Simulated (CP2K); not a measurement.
# Two attempts at C3H6BS− (SMILES C#C[BH2-]SC)

Wanted: energy and gradient of C3H6BS−, GFN1-xTB.

The calculation is run with CP2K 2026.2.

2 further runs of the same task are left out: 1 that didn't finish, 1 set aside as unsound or not needed.

### Step 1. The molecule

The species is C3H6BS− (11 atoms), meant as a singlet with charge -1. SMILES: `C#C[BH2-]SC`. Geometry: relaxed at GFN2-xTB. This is one conformer, not always the lowest.

Bond lengths: C1–C2 1.204 Å, C2–B3 1.557 Å, B3–S4 1.980 Å, S4–C5 1.817 Å, C1–H6 1.058 Å, B3–H7 1.205 Å, B3–H8 1.212 Å, C5–H9 1.089 Å, C5–H10 1.089 Å, C5–H11 1.090 Å. Some angles: C1–C2–B3 177.0°, C2–B3–S4 107.3°, B3–S4–C5 98.2°, C2–C1–H6 178.6°, C2–B3–H7 112.4°, C2–B3–H8 111.8°, S4–B3–H7 105.7°, S4–B3–H8 106.3°, S4–C5–H9 108.7°, S4–C5–H10 109.1°.

### Step 2. First attempt

molecule.inp reads:

```
&GLOBAL
    PROJECT molecule
    RUN_TYPE ENERGY_FORCE
    PRINT_LEVEL MEDIUM
&END GLOBAL
&FORCE_EVAL
    METHOD QS
    &DFT
        CHARGE -1
        &QS
            METHOD XTB
            EPS_DEFAULT 1.0E-10
            &XTB
                GFN_TYPE 1
                CHECK_ATOMIC_CHARGES F
            &END XTB
        &END QS
        &POISSON
            PERIODIC NONE
            POISSON_SOLVER ANALYTIC
        &END POISSON
        &SCF
            SCF_GUESS ATOMIC
            EPS_SCF 1.0E-06
            MAX_SCF 5
            IGNORE_CONVERGENCE_FAILURE T
            &DIAGONALIZATION
                ALGORITHM STANDARD
            &END DIAGONALIZATION
            &MIXING
                METHOD BROYDEN_MIXING
                ALPHA 0.3
                NBUFFER 8
            &END MIXING
        &END SCF
        &PRINT
            &MOMENTS
                PERIODIC F
                REFERENCE COM
                MAX_MOMENT 1
            &END MOMENTS
            &MO ON
                ENERGIES T
                OCCUPATION_NUMBERS T
                NDIGITS 6
                &EACH
                    QS_SCF 0
                &END EACH
                ADD_LAST NUMERIC
            &END MO
            &HIRSHFELD OFF
            &END HIRSHFELD
        &END PRINT
    &END DFT
    &SUBSYS
        &CELL
            ABC 13.6 14.2 14.5
            PERIODIC NONE
        &END CELL
        &COORD
            SCALED T
            C    0.40827206   0.58250951   0.57910690
            C    0.45351103   0.50968768   0.58168276
            B    0.51316912   0.41609754   0.57943241
            S    0.63125221   0.43844049   0.50265862
            C    0.56939338   0.46915880   0.39575241
            H    0.36874779   0.64664472   0.57864069
            H    0.54356103   0.39413063   0.65445310
            H    0.46773824   0.35335528   0.54210966
            H    0.62435074   0.49106232   0.34554690
            H    0.51791176   0.52631092   0.40896276
            H    0.52938456   0.40815035   0.36978828
        &END COORD
    &END SUBSYS
    &PRINT
        &FORCES ON
        &END FORCES
    &END PRINT
&END FORCE_EVAL
```

Started as:

```sh
OMP_NUM_THREADS=1 cp2k.psmp -i molecule.inp > molecule.out 2>&1
```

Output:

```text
CP2K| version string:                                       CP2K version 2026.2
 CP2K| Input file name                                              molecule.inp

[... 50 lines left out ...]
 xTB| tblite SCC mixer min weight:                                     1.000E+00
[... 142 lines left out ...]
  Step     Update method      Time    Convergence         Total energy    Change
[... 11 lines left out ...]
  Electronic energy:                                            0.13313066220533
[... 4 lines left out ...]
  Total energy:                                               -14.71333344027085
[... 1 line left out ...]
 *** WARNING in qs_scf.F:700 :: SCF run NOT converged ***
[... 12 lines left out ...]
 TB_DIPOLE| Ref. Point [Bohr]      13.93206564      12.68242086      14.19134701
[... 2 lines left out ...]
 TB_DIPOLE| Derivative [a.u.]       0.00000000       0.00000000       0.00000000
[... 53 lines left out ...]
 -------------------------------------------------------------------------------
```

It took 0.55 s on 1 thread of Arm Neoverse N1, shared host; peak memory 0.15 GiB.

### Step 3. What went wrong

The run stopped without converging.

The fault: few scf steps. Among its listed settings the sound run differs in this, and the input shows the rest: iteration cap 84 in place of 5; starting guess core in place of atomic.

### Step 4. The mended input

mol.inp reads:

```
&GLOBAL
  PROJECT_NAME mol
  RUN_TYPE ENERGY_FORCE
  PRINT_LEVEL MEDIUM
&END
&FORCE_EVAL
  METHOD QUICKSTEP
  &DFT
    CHARGE -1
    MULTIPLICITY 1
    &QS
      METHOD XTB
      EPS_DEFAULT 1.0E-10
      &XTB
        GFN_TYPE 1
        CHECK_ATOMIC_CHARGES F
      &END
    &END
    # isolated system
    &POISSON
      PERIODIC NONE
      POISSON_SOLVER ANALYTIC
    &END
    &SCF
      SCF_GUESS CORE
      EPS_SCF 1.0E-06
      MAX_SCF 84
      &DIAGONALIZATION
        ALGORITHM STANDARD
      &END
      &MIXING
        METHOD BROYDEN_MIXING
        ALPHA 0.3
        NBUFFER 8
      &END
    &END
    # extra output
    &PRINT
      &MOMENTS
        PERIODIC F
        REFERENCE COM
        MAX_MOMENT 1
      &END
      &MO ON
        ENERGIES T
        OCCUPATION_NUMBERS T
        NDIGITS 6
        &EACH
          QS_SCF 0
        &END
        ADD_LAST NUMERIC
      &END
      &HIRSHFELD OFF
      &END
    &END
  &END
  # structure
  &SUBSYS
    &CELL
      ABC [angstrom] 13.6 14.2 14.5
      PERIODIC NONE
    &END
    &COORD
      SCALED T
      C    0.40827206   0.58250951   0.57910690
      C    0.45351103   0.50968768   0.58168276
      B    0.51316912   0.41609754   0.57943241
      S    0.63125221   0.43844049   0.50265862
      C    0.56939338   0.46915880   0.39575241
      H    0.36874779   0.64664472   0.57864069
      H    0.54356103   0.39413063   0.65445310
      H    0.46773824   0.35335528   0.54210966
      H    0.62435074   0.49106232   0.34554690
      H    0.51791176   0.52631092   0.40896276
      H    0.52938456   0.40815035   0.36978828
    &END
  &END
  &PRINT
    &FORCES ON
    &END
  &END
&END
```

Started as:

```sh
OMP_NUM_THREADS=1 cp2k.psmp -i mol.inp -o mol.out
```

Output:

```text
CP2K| version string:                                       CP2K version 2026.2
[...]
 GLOBAL| Method name                                                        CP2K
[...]
 GLOBAL| Run type                                                   ENERGY_FORCE
[...]
                             - Atoms:                                         11
[...]
                             - Spherical basis functions:                     37
[...]
 Number of electrons:                                                         28
[...]
     1 NoMix/Diag. 0.30E+00    0.0     0.38720608       -14.7996207862 -1.48E+01
[...]
    33 Broy./Diag. 0.30E+00    0.0     0.00000048       -14.8352429504  1.83E-07
  *** SCF run converged in    33 steps ***
[...]
 TB_DIPOLE| Moment [Debye]          1.37527230       0.80310623      -2.07297436
 TB_DIPOLE| Derivative [a.u.]       0.00000000       0.00000000       0.00000000
[...]
 ENERGY| Total FORCE_EVAL ( QS ) energy [hartree]            -14.835242834172034
 FORCES| Atomic forces [hartree/bohr]
 FORCES|   Atom     x               y               z               |f|
 FORCES|      1 -3.30173854E-03  5.64030302E-03  7.00593157E-04   6.57307586E-03
 FORCES|      2  2.31110083E-03 -7.75307992E-03  7.95166163E-04   8.12918966E-03
 FORCES|      3  1.05071864E-02  1.65342243E-03 -1.01800043E-02   1.47230180E-02
 FORCES|      4  8.15164214E-04 -1.68551466E-04  6.56459429E-03   6.61715955E-03
 FORCES|      5 -2.02130795E-04 -2.02661058E-03  4.43301072E-03   4.87848248E-03
 FORCES|      6 -1.94989245E-03  3.14342582E-03 -1.09010904E-04   3.70068775E-03
 FORCES|      7 -4.66639602E-04 -1.36262085E-03  3.66891466E-03   3.94150008E-03
 FORCES|      8 -5.28203512E-03 -2.06228693E-03  3.13927877E-03   6.48135738E-03
 FORCES|      9  2.33386134E-04  8.24728493E-04 -1.51472157E-03   1.74041018E-03
 FORCES|     10 -1.21241138E-03  2.01744474E-03 -3.71671601E-03   4.39931842E-03
 FORCES|     11 -1.45198969E-03  9.38252368E-05 -3.78110493E-03   4.05139874E-03
 FORCES| Sum     3.08347098E-16  1.35214919E-15  1.09721260E-16
 FORCES| Total atomic force                                       1.39119521E-15
[...]
```

Run time: 0.58 s. Hardware: 1 thread of Arm Neoverse N1, shared host; peak memory 0.15 GiB.

### Step 5. Results

At GFN1-xTB:

| quantity | value |
| --- | --- |
| total energy | -14.83524 Eh |
| HOMO energy | -4.49 eV |
| dispersion energy | -10.56 kJ/mol |
| largest force on an atom | 0.757 eV/Å |

What this shows: The largest force is 0.76 eV/Å: the shape isn't a stationary point for this species at this level.
